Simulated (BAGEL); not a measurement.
# GeHOF (SMILES [OH][Ge][F]): B3LYP/6-31G(d) (density fitting with qzvpp-jkfit, spherical functions)

What is the energy change on altering one bond length of GeHOF at B3LYP/6-31G* (density fitting with qzvpp-jkfit, spherical functions)? 

The calculation is run with BAGEL 1.2.2.

2 further runs of the same task are left out: 2 set aside as unsound or not needed.

**1. The structure to begin with**

GeHOF: 4 atoms, total charge 0, spin state singlet. As SMILES, `[OH][Ge][F]`. Geometry: relaxed at PBE0-D4/def2-TZVP.

Bond lengths: O1–Ge2 1.771 Å, Ge2–F3 1.767 Å, O1–H4 0.964 Å. Angles: O1–Ge2–F3 97.0°, Ge2–O1–H4 113.8°.

**2. The energy at B3LYP/6-31G(d) (density fitting with qzvpp-jkfit, spherical functions)**

Contents of input.json:

```json
{ "bagel" : [

{
  "title" : "molecule",
  "basis" : "6-31gs.json",
  "df_basis" : "qzvpp-jkfit",
  "angstrom" : true,
  "geometry" : [
    { "atom" : "O", "xyz" : [      -0.819700,       0.539200,      -0.381100 ] },
    { "atom" : "Ge", "xyz" : [      -0.389900,      -0.693000,       0.815800 ] },
    { "atom" : "F", "xyz" : [       1.336900,      -0.758800,       0.447800 ] },
    { "atom" : "H", "xyz" : [      -0.071800,       0.852400,      -0.902700 ] }
  ]
},

{ "title" : "ks", "xc_func" : "b3lyp" },

{ "title" : "print", "file" : "orbitals.molden", "orbitals" : true }

]}
```

The basis set 6-31G* is read from a file made from the Basis Set Exchange's data (not shown).

Command:

```console
$ BAGEL_NUM_THREADS=1 BAGEL input.json > input.out
```

Log:

```text
* using 1 threads per process

  ===============================================================
  ===============================================================

  *** Geometry ***

  { "atom" : "O", "xyz" : [     -1.549009,      1.018940,     -0.720175 ] },
  { "atom" : "Ge", "xyz" : [     -0.736804,     -1.309580,      1.541639 ] },
  { "atom" : "F", "xyz" : [      2.526375,     -1.433924,      0.846219 ] },
  { "atom" : "H", "xyz" : [     -0.135682,      1.610803,     -1.705856 ] },

  Number of auxiliary basis functions:      438

  Since a DF basis is specified, we compute 2- and 3-index integrals:
    o Being stored without compression. Storage requirement is 0.013 GB

  Number of basis functions:       62
  Number of electrons      :       50

    * METHOD: MOLECULE                             0.19

  *** Kohn-Sham DFT ***

    * Removing 5626 points whose weight is below 1.00e-10
    * Grid points: 53998

  === Nuclear Repulsion ===
   190.6711972541

       - DIIS with orbital gradients will be used.

  === KS iteration (b3lyp / 6-31gs.json) ===
      0      -2169.40735006          0.14468989           0.19
      1      -1973.36930551          0.29178743           0.16
      2      -2150.50134635          0.13643514           0.16
      3      -2152.31586264          0.29279201           0.16
      4      -2158.50840334          0.25223990           0.16
      5      -2160.73831191          0.24314251           0.16
      6      -2164.48858698          0.23183970           0.15
      7      -2160.75947198          0.24591593           0.16
      8      -2156.85110057          0.19141769           0.16
      9      -2248.61465958          0.09928304           0.15
     10      -2249.06163373          0.16485996           0.16
     11      -2250.96000166          0.10437771           0.16
     12      -2252.32137570          0.02768433           0.16
     13      -2252.30163778          0.02643141           0.16
     14      -2252.48160480          0.00252247           0.16
     15      -2252.48312255          0.00099040           0.16
     16      -2252.48339572          0.00011107           0.16
     17      -2252.48339955          0.00001268           0.16
     18      -2252.48339959          0.00000465           0.16
     19      -2252.48339959          0.00000206           0.16
     20      -2252.48339959          0.00000048           0.16
     21      -2252.48339959          0.00000049           0.16
     22      -2252.48339959          0.00000008           0.16
     23      -2252.48339959          0.00000001           0.16
     24      -2252.48339959          0.00000000           0.16
    * SCF iteration converged.

    * Permanent dipole moment:
           (    0.087513,    -0.010367,    -0.011127) a.u.

    * METHOD: KS                                   4.18

    * METHOD: PRINT                                0.01

  ===============================================================
```

Wall time 4.5 s (1 thread of Arm Neoverse V1, shared host); peak memory 0.21 GiB.

**3. The distorted shape**

Contents of input.json:

```json
{ "bagel": [

{
  "title": "molecule",
  "basis": "6-31gs.json",
  "df_basis": "qzvpp-jkfit",
  "angstrom": true,
  "geometry": [
    { "atom": "O", "xyz": [      -1.717219,       0.163344,       0.244847 ] },
    { "atom": "Ge", "xyz": [      -1.287419,      -1.068856,       1.441747 ] },
    { "atom": "F", "xyz": [       0.439381,      -1.134656,       1.073747 ] },
    { "atom": "H", "xyz": [      -0.071800,       0.852400,      -0.902700 ] }
  ]
},

{
  "title": "ks",
  "xc_func": "b3lyp"
},

{
  "title": "print",
  "file": "orbitals.molden",
  "orbitals": true
}

]}
```

The basis set 6-31G* is read from a file made from the Basis Set Exchange's data (not shown).

Command:

```console
$ BAGEL_NUM_THREADS=1 BAGEL input.json > input.out
```

Log:

```text
* using 1 threads per process

  ===============================================================
  ===============================================================

  *** Geometry ***

  { "atom" : "O", "xyz" : [     -3.245074,      0.308675,      0.462694 ] },
  { "atom" : "Ge", "xyz" : [     -2.432869,     -2.019845,      2.724507 ] },
  { "atom" : "F", "xyz" : [      0.830310,     -2.144189,      2.029088 ] },
  { "atom" : "H", "xyz" : [     -0.135682,      1.610803,     -1.705856 ] },

  Number of auxiliary basis functions:      438

  Since a DF basis is specified, we compute 2- and 3-index integrals:
    o Being stored without compression. Storage requirement is 0.013 GB

  Number of basis functions:       62
  Number of electrons      :       50

    * METHOD: MOLECULE                             0.19

  *** Kohn-Sham DFT ***

    * Removing 4727 points whose weight is below 1.00e-10
    * Grid points: 54897

  === Nuclear Repulsion ===
   185.9925687549

       - DIIS with orbital gradients will be used.

  === KS iteration (b3lyp / 6-31gs.json) ===
      0      -2169.86259487          0.14641355           0.20
      1      -1974.87464424          0.28807605           0.17
      2      -2151.65788772          0.13573834           0.16
      3      -2153.90482602          0.28516262           0.16
      4      -2160.33200666          0.24785418           0.16
      5      -2163.36045706          0.23428698           0.16
      6      -2164.46820165          0.23032853           0.16
      7      -2159.96353927          0.25322331           0.16
      8      -2157.91033403          0.19023702           0.16
      9      -2248.24421519          0.09802413           0.16
     10      -2243.92489121          0.27235068           0.16
     11      -2248.95284611          0.16414133           0.16
     12      -2250.22647947          0.12209996           0.16
     13      -2251.84668449          0.03466465           0.16
     14      -2251.39222075          0.05644954           0.16
     15      -2251.71817835          0.02609219           0.16
     16      -2252.25347790          0.00844665           0.16
     17      -2252.27982501          0.00861264           0.16
     18      -2252.30074830          0.00150730           0.16
     19      -2252.30087847          0.00138301           0.16
     20      -2252.30157838          0.00013241           0.16
     21      -2252.30158364          0.00004161           0.16
     22      -2252.30158394          0.00003362           0.16
     23      -2252.30158429          0.00001359           0.16
     24      -2252.30158439          0.00000993           0.16
     25      -2252.30158439          0.00001091           0.15
     26      -2252.30158442          0.00000171           0.16
     27      -2252.30158442          0.00000085           0.16
     28      -2252.30158442          0.00000038           0.16
     29      -2252.30158442          0.00000062           0.16
     30      -2252.30158442          0.00000012           0.16
     31      -2252.30158442          0.00000028           0.16
     32      -2252.30158442          0.00000009           0.16
     33      -2252.30158442          0.00000002           0.16
     34      -2252.30158442          0.00000001           0.16
    * SCF iteration converged.

    * Permanent dipole moment:
           (   -0.030197,     0.151586,    -0.152920) a.u.

    * METHOD: KS                                   5.84

    * METHOD: PRINT                                0.01

  ===============================================================
```

Run time: 6.3 s. Hardware: 1 thread of Arm Neoverse V1, shared host; peak memory 0.21 GiB.

**4. Summary of results**

At B3LYP/6-31G* (density fitting with qzvpp-jkfit, spherical functions):

```
                                                         quantity           value
                                        first shape: total energy  -2252.48340 Eh
                                       first shape: dipole moment          0.23 D
                                         first shape: HOMO energy        -7.98 eV
                                         first shape: LUMO energy        -2.06 eV
                                       first shape: HOMO–LUMO gap         5.92 eV
                                    distorted shape: total energy  -2252.30158 Eh
                                   distorted shape: dipole moment          0.55 D
                                     distorted shape: HOMO energy        -7.92 eV
                                     distorted shape: LUMO energy        -5.01 eV
                                   distorted shape: HOMO–LUMO gap         2.91 eV
energy change with the O1–H4 bond stretched from 0.964 to 2.121 Å        4.947 eV
```

**Reading.** One bond (distorted shape) is far stretched, which a spin-restricted single reference describes badly; a broken-symmetry solution may lie lower. With the O1–H4 bond stretched from 0.964 to 2.121 Å the energy rises by 4.95 eV (477 kJ/mol). The first shape isn't relaxed at this level, so the change isn't measured from a minimum. A restricted reference can't describe the breaking bond well at this length.
